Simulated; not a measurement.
## CH₄BFO₂, SMILES BC(O)(O)F: energies of removing a hydrogen, step by step

With the program through its Python package.

Input file `ch4bfo2.xyz`:
```text
9

B     0.01350    0.82990   -0.80050
C     0.41600   -0.12660    0.35450
O     0.44820   -1.44620   -0.12820
O    -0.36630   -0.01790    1.46030
F     1.68900    0.24550    0.73940
H    -0.99980    1.56140   -0.68730
H     0.62250    0.94510   -1.80500
H    -0.39930   -1.70920   -0.37610
H    -1.33530   -0.32860    1.22590
```

Run as a notebook:

```python
import dft as az


def energy_of(molecule, charge=0, unpaired=0):
    calc = molecule.calculation().basis(gaussian="def2-SVP").functional("PBE0")
    if charge:
        calc = calc.charge(charge)
    if unpaired:
        calc = calc.spin("collinear", total=unpaired)
    return calc.run(threads=1).report["free_energy_ev"]
```

```python
def without(molecule, index):
    rest = az.Crystal.molecule()
    for i, site in enumerate(molecule.cartesian_sites):
        if i != index:
            rest = rest.atom(site.symbol, site.position_ang)
    return rest
```

```python
molecule = az.Crystal.molecule_from_extxyz("ch4bfo2.xyz")
```

```python
whole = energy_of(molecule, 0)
hydrogen = energy_of(az.Crystal.molecule().atom("H", (0, 0, 0)), 0, 1)
print(f"E(molecule) = {whole:.5f} eV, E(H) = {hydrogen:.5f} eV")
for index in [6, 8]:
    radical = energy_of(without(molecule, index), 0, 1)
    print(f"H{index}: homolysis {23.060548 * (radical + hydrogen - whole):.1f} kcal/mol")
    anion = energy_of(without(molecule, index), -1)
    print(f"H{index}: loss of a proton {23.060548 * (anion - whole):.1f} kcal/mol")
```

    E(molecule) = -8572.07014 eV, E(H) = -13.61361 eV
    H6: homolysis 107.3 kcal/mol
    H6: loss of a proton 430.5 kcal/mol
    H8: homolysis 99.8 kcal/mol
    H8: loss of a proton 368.6 kcal/mol

Reading the output:
- Total energies depend on the basis set; only differences at equal settings carry meaning.
- The geometry is a force-field or estimated start, not a minimum of this method, and the basis set is short of its limit. All parts are taken at fixed geometry, without zero-point energy.
- Anions want diffuse functions, which this basis lacks.
- The whole script took 20 s on 1 thread of Arm Neoverse V1, on a shared host, peak memory 0.27 GiB.
